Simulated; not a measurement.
# PtSO (1T monolayer (Janus) type, one sheet): optics runs under varied settings

Aim: run 3 optics inputs for PtSO (1T monolayer (Janus) type, one sheet) as typed, and read from each log whether it ends well.

Program: an electronic-structure code. Level of theory: plane waves, PAW; the settings change from run to run, as each input shows. These are calculated values, not measurements.

1 further run of the same task is left out (it didn't finish).

## (1) The starting structure

The structure is trigonal, space group P3m1 (No. 156). Conventional cell: a = 3.343 Å, b = 3.343 Å, c = 29.108 Å, α = 90.00°, β = 90.00°, γ = 120.00°. Pt (site symmetry 3m) has 3 O at 2.16 Å and 3 S at 2.27 Å as nearest neighbours. O (site symmetry 3m) is surrounded by 3 Pt at 2.16 Å. S (site symmetry 3m) has 3 Pt at 2.27 Å as nearest neighbours.

Coordinates:

```cif
data_structure
_symmetry_space_group_name_H-M 'P3m1'
_symmetry_Int_Tables_number 156
_cell_length_a 3.3429
_cell_length_b 3.3429
_cell_length_c 29.1078
_cell_angle_alpha 90.000
_cell_angle_beta 90.000
_cell_angle_gamma 120.000
_cell_volume 281.70
loop_
_atom_site_label
_atom_site_type_symbol
_atom_site_symmetry_multiplicity
_atom_site_Wyckoff_symbol
_atom_site_fract_x
_atom_site_fract_y
_atom_site_fract_z
_atom_site_occupancy
Pt1 Pt 1 a 0.00000 0.00000 0.31190 1
O1 O 1 b 0.33333 0.66667 0.34504 1
S1 S 1 c 0.66667 0.33333 0.27064 1
```

Cell and atoms come from an earlier r2SCAN relaxation. The cell holds one sheet and vacuum, and is periodic in the plane alone; ε, where given, is a mean over the whole height of the cell, so ε₂ and ε₁ − 1 scale inversely with that height and aren't the sheet's own values. No run includes spin-orbit coupling, which matters for Pt.

For scale, an earlier run with the standard settings (PBE, 6×6×1, gaussian width 0.1 eV, scissors 0 eV) gave ε∞ 3.13 (xx, yy), 1.98 (zz); tallest peak of ε₂: 4.2 at 3.00 eV.

## (2) Try 1

input.yaml

```yaml
crystal:
  lattice:
    - [3.3429149168, 0.0, 0.0]
    - [-1.6714574584, 2.8950492407, 0.0]
    - [0.0, 0.0, 29.1078253048]
  atoms:
    - { symbol: Pt, position: [0.0, 0.0, 0.3119033094] }
    - { symbol: O, position: [0.3333333333, 0.6666666667, 0.3450409456] }
    - { symbol: S, position: [0.6666666667, 0.3333333333, 0.2706413587] }
  periodic: [true, true, false]
kpoints:
  mp_grid: { grid: [12, 12, 1] }
hamiltonian:
  xc: lda
scf:
  occupations: { method: fixed }
output:
  optics:
    e_range: [0, 10]
    de: 0.2
    sigma: 0.25
    scissors: 0.6
    scheme: fermi_dirac
    bands: auto
```

Launch:

```console
> dft run input.yaml --threads 2 --pin off --max-ram 20275MiB --backend cpu --events-out ev --progress --plain --runs-dir out
```

What it wrote:

```text
Engine: dft, x86_64-unknown-linux-gnu
Pseudopotentials: kind: paw
Pseudopotential: Pt, paw, valence charge 18, recommended cutoff 420 eV (normal), Pt.paw
Pseudopotential: O, paw, valence charge 6, recommended cutoff 420 eV (normal), O.paw
Pseudopotential: S, paw, valence charge 6, recommended cutoff 420 eV (normal), S.paw
Functional definition: SPW92
  exchange = slater_x
  correlation = pw_c
Crystal: 3 atoms, lattice volume = 281.703 Å³
Basis set: ecut = 420 eV, 5581 PW (Γ)
Bands: 19, of which v1, the nominal top of the filled ones, is band 15 counted from 1 (14 counted from 0)
Symmetry: 6 space group operations
Space group: P3m1 (ITA 156), of the structure as read, at distance tolerance 6.6e-5 Å
k-points: 19 of 144 (time reversal used)
Non-local potential: Pt, projectors of the file, l = 0: 3, l = 1: 2, l = 2: 2, l = 3: 1
Non-local potential: O, projectors of the file, l = 0: 2, l = 1: 2, l = 2: 1
Non-local potential: S, projectors of the file, l = 0: 2, l = 1: 2, l = 2: 2
PAW form: soft (Blöchl's): semilocal exchange-correlation on the pseudo side does not see the compensation charge
PAW frozen core: Pt, regenerated for the run's functional, and the local potential with it (the file was generated under x = pbe(κ = 0.804, μ = 0.2195149727645171), c = pbe(β = 0.06672455060314922))
PAW frozen core: O, regenerated for the run's functional, and the local potential with it (the file was generated under x = pbe(κ = 0.804, μ = 0.2195149727645171), c = pbe(β = 0.06672455060314922))
PAW frozen core: S, regenerated for the run's functional, and the local potential with it (the file was generated under x = pbe(κ = 0.804, μ = 0.2195149727645171), c = pbe(β = 0.06672455060314922))
PAW one-centre angular grid: Pt, 590 points (default); XC on 64 Gauss nodes
PAW one-centre angular grid: O, 110 points (default); XC on 64 Gauss nodes
PAW one-centre angular grid: S, 110 points (default); XC on 64 Gauss nodes
Initial density: superposition of atomic densities (neutral atoms: chi_scale 0, normalization atom), corrected by the library's trained network
Initial wavefunctions: pseudopotential atomic-orbital guess
Functional: x = slater, c = lda
SCF iter   1: F=—  HF=-13668.157975 eV  |F-HF|=—  |Δ(HF+E_count)|=         —  Δρ=5.29e-3  dr2=9.30e-2  ethr=1.77e-3  ⟨swp⟩=7.7  Hψ=2383  notcnv=0  defer=38
preconditioner: auto → none  [insulator: Δε(μ)=1.238 eV  Ē_g=10.144 eV  n_scr=16 (ndim 8)  ℏωp=10.4 eV  f_vac=0.809  ε∞_Penn≈2.0]
SCF iter   2: F=—  HF=-13668.169862 eV  |F-HF|=—  |Δ(HF+E_count)|=   1.19e-2  Δρ=6.03e-3  dr2=1.70e-1  ethr=3.10e-4  ⟨swp⟩=4.6  Hψ=1014  notcnv=0  defer=38
SCF iter   3: F=—  HF=-13668.139767 eV  |F-HF|=—  |Δ(HF+E_count)|=   3.01e-2  Δρ=1.64e-3  dr2=6.01e-3  ethr=3.10e-4  ⟨swp⟩=2.7  Hψ=575  notcnv=0  defer=38
SCF iter   4: F=—  HF=-13668.144331 eV  |F-HF|=—  |Δ(HF+E_count)|=   4.56e-3  Δρ=2.71e-3  dr2=5.38e-2  ethr=2.00e-5  ⟨swp⟩=4.3  Hψ=916  notcnv=0  defer=38
SCF iter   5: F=—  HF=-13668.139892 eV  |F-HF|=—  |Δ(HF+E_count)|=   4.44e-3  Δρ=3.85e-4  dr2=7.65e-4  ethr=2.00e-5  ⟨swp⟩=4.1  Hψ=742  notcnv=0  defer=38
SCF iter   6: F=—  HF=-13668.139890 eV  |F-HF|=—  |Δ(HF+E_count)|=   2.43e-6  Δρ=1.06e-4  dr2=3.69e-5  ethr=2.55e-6  ⟨swp⟩=3.7  Hψ=878  notcnv=0  defer=38
SCF iter   7: F=—  HF=-13668.139903 eV  |F-HF|=—  |Δ(HF+E_count)|=   1.36e-5  Δρ=3.06e-5  dr2=2.54e-6  ethr=1.23e-7  ⟨swp⟩=3.3  Hψ=793  notcnv=0  defer=38
SCF iter   8: F=—  HF=-13668.139746 eV  |F-HF|=—  |Δ(HF+E_count)|=   1.58e-4  Δρ=8.41e-6  dr2=9.67e-8  ethr=8.47e-9  ⟨swp⟩=3.3  Hψ=723  notcnv=0  defer=38
SCF iter   9: F=—  HF=-13668.139746 eV  |F-HF|=—  |Δ(HF+E_count)|=   1.83e-7  Δρ=2.14e-6  dr2=7.35e-9  ethr=3.22e-10  ⟨swp⟩=3.3  Hψ=815  notcnv=0  defer=38
SCF iter  10: F=—  HF=-13668.139746 eV  |F-HF|=—  |Δ(HF+E_count)|=   3.96e-9  Δρ=4.95e-7  dr2=3.98e-10  ethr=2.45e-11  ⟨swp⟩=3.5  Hψ=792  notcnv=0  defer=38
SCF iter  11: F=—  HF=-13668.139746 eV  |F-HF|=—  |Δ(HF+E_count)|=  1.64e-10  Δρ=1.12e-7  dr2=9.15e-11  ethr=1.33e-12  ⟨swp⟩=2.8  Hψ=750  notcnv=0  defer=38
SCF iter  12: F=—  HF=-13668.139746 eV  |F-HF|=—  |Δ(HF+E_count)|=  4.73e-11  Δρ=4.90e-8  dr2=1.44e-11  ethr=1.00e-12  ⟨swp⟩=3.0  Hψ=604  notcnv=0  defer=38
SCF iter  13: F=-13668.139746 eV  HF=-13668.139746 eV  |F-HF|=3.64e-11  |Δ(HF+E_count)|=  3.64e-11  Δρ=1.58e-8  dr2=1.22e-12  ethr=1.00e-12  ⟨swp⟩=15.6  Hψ=2125  notcnv=0
SCF 1 converged in 13 iterations: F = -13668.139746 eV  dr2 = 1.22e-12
NSCF: frozen V_eff on 19 k-points
Optics k sum: 0 of 19 k-points
[...]
NSCF: frozen V_eff on 1 k-points
NSCF: frozen V_eff on 1 k-points
NSCF: frozen V_eff on 1 k-points
output.optics: what the bands over the 147 summed would add to eps1, eps2 and the energy-loss function is held between a lower and an upper bound (4 Lanczos steps). eps1, eps2 and their loss function (loss_summed_bands) are given on every row as the summed bands alone make them. Along an axis, on a row where the two bounds hold the loss function to about 1 % of the greater of itself and 0.5 % of |1/eps|, its cell (loss_completed) is given, with the completed eps1 and eps2 that it is formed of (a cell that is left empty reads nan in the table and null in the record). The two bounds hold it so along every axis on all 51 rows up to 10.000 eV. The run works to bound the rows up to 27.640 eV and no higher ones: a peak of the loss function over that energy may be left empty with no warning. To have the run work for it, set output.optics.bands.spectra_wanted_up_to to a higher energy. perfect_screening_sum, loss_f_sum_n_eff and, beside carriers, perfect_screening_limit are those of loss_summed_bands: over the bounded function the two sums would run over rows that are not all bounded, and lack what the bands left out lay past the top of the energy grid. Bounded is said of the bands left out alone, which are those that the basis at basis.ecutwfc holds: it says nothing of that cutoff, of the k-point mesh, of what the sum inside its cells errs by (eps2_relative_error), of the factors of all_electron_strengths, nor of how far the SCF is converged. The bands left out are taken at the k-points, and what their mean over the points' cells stands off that by is in neither bound: the run's estimate of it, which the test of a row counts in, is 0.02 % of |eps| at the most among the values given; where the mean stood off by over 0.5 % the points' spread read 0.1 to 3 times that
SCF converged after 13 iterations
Free energy (F): -13668.139746 eV
Harris-Foulkes:  -13668.139746 eV  (|F-HF|=3.64e-11)
Internal energy: -13668.139746 eV  (E = F + TS)
E sigma→0 (E₀):  -13668.139746 eV
Fermi energy:    -6.912401 eV
--- Per-component energies (eV) ---
  E_band       = -845.012230
  E_kinetic    = 915.272410
  E_local      = -55608.275529  (includes V_loc(G=0)·N_el)
  E_nonlocal   = 285.206057
  E_hartree    = 27189.773794
  E_xc         = -427.512766
  E_vxc        = -481.571552  (∫ρ·V_xc dr)
  E_paw        = -9891.912042  (= ΣΔE_a)
  E_vpaw       = -335.193724  (= ΣTr[D̂ρ^β])
  E_aug_tail   = 0.002472  (compensation charges beyond the density's cutoff)
  E_ewald      = 23868.591869
  E_core_change = 0.713988  (= ΣΔE_core)
  E_smearing   = -0.000000  (= −TS)
  E_closure    = 0.000000  (closes the sum)
  Σ components = -13668.139746   (vs F -13668.139746, Δ=0.00e0)
--- Band table (eV; the first three rows and the last of 19) ---
  k-point 0: bands = ["-105.8921", "-60.0300", "-60.0300", "-59.8752", "-24.2485", "-20.7277", "-13.3246", "-13.3246", "-12.7596", "-9.9365", "-9.9365", "-8.5356", "-8.0140", "-8.0140", "-7.2731", "-3.6030", "-3.6030", "-2.2956", "-1.0667"]
  k-point 1: bands = ["-105.8920", "-60.0332", "-60.0308", "-59.8748", "-24.1992", "-20.7210", "-13.3417", "-13.2560", "-12.6137", "-10.1682", "-10.0651", "-8.5519", "-8.1652", "-7.8966", "-7.0743", "-3.9894", "-3.7049", "-2.0746", "-0.9073"]
  k-point 2: bands = ["-105.8918", "-60.0420", "-60.0330", "-59.8736", "-24.0693", "-20.6849", "-13.3069", "-13.0707", "-12.3057", "-10.7717", "-10.3122", "-8.8199", "-7.9812", "-7.7113", "-6.9124", "-4.7647", "-3.9207", "-1.5188", "-0.4657"]
  k-point 18: bands = ["-105.8908", "-60.0637", "-60.0635", "-59.8679", "-23.6010", "-19.9830", "-13.3223", "-12.7563", "-12.0520", "-10.8981", "-10.4974", "-10.0567", "-8.8178", "-7.9217", "-7.2514", "-5.6841", "-3.9730", "0.2351", "1.4849"]
```

Wall time 81 s (2 threads of AMD EPYC 7R13 (Zen 3), shared host); peak memory 1.4 GiB.

optics.tsv begins:

```
# eps_inf(xx yy zz) = 2.929841 2.929841 1.902737
# eps_inf_bands = all
# eps_inf_summed_bands(xx yy zz) = 2.922434 2.922434 1.895117
# eps_inf_completed(xx yy zz) = 2.929841 2.929841 1.902737
# eps2_relative_error = 0.0008
# eps_inf_relative_error = 0.0040
# f_sum_n_eff(xx yy zz) = 23.001637 23.001637 22.962850 of n_electrons = 30.000000
# n_bands = 147
# n_bands_set_by = photon_energy
# valid_up_to_ev = 36.731822
# least_direct_gap_ev = 1.567371e0 at k(fractional) = 0.333333 0.333333 0.000000, k_point = 18, channel = 0, bands = 14 15 (counted from 0)
```

The dielectric function from optics.tsv (yy equals xx), one row in 2:

```
E (eV)  ε₂ xx  ε₂ zz  ε₁ xx  ε₁ zz
  0.40   0.00   0.00   2.95   1.90
  0.80   0.01   0.00   3.03   1.92
  1.20   0.03   0.01   3.19   1.96
  1.60   0.13   0.04   3.47   2.04
  2.00   0.49   0.15   3.85   2.11
  2.40   1.14   0.30   3.96   2.08
  2.80   1.73   0.32   3.93   2.00
  3.20   2.66   0.32   3.65   2.04
  3.60   3.29   0.41   2.63   2.13
  4.00   3.21   0.64   1.59   2.14
  4.40   2.81   0.87   0.82   1.94
  4.80   2.18   0.84   0.36   1.60
  5.20   1.56   0.53   0.26   1.51
  5.60   1.13   0.36   0.40   1.77
  6.00   0.89   0.56   0.54   2.12
  6.40   0.71   1.13   0.74   2.12
  6.80   0.67   1.41   0.94   1.54
  7.20   0.77   1.10   1.09   1.17
  7.60   0.89   0.87   1.02   1.21
  8.00   0.85   0.89   0.98   1.31
  8.40   0.92   1.04   0.97   1.21
  8.80   0.95   1.02   0.82   0.96
  9.20   0.84   0.84   0.70   0.81
  9.60   0.73   0.65   0.66   0.79
 10.00   0.61   0.52   0.65   0.85
```

Tallest peaks of ε₂ (mean of the periodic axes): 3.3 at 3.80 eV, 0.9 at 7.60 eV, 1.0 at 8.60 eV.

(Part 1 of 3 ends here.)
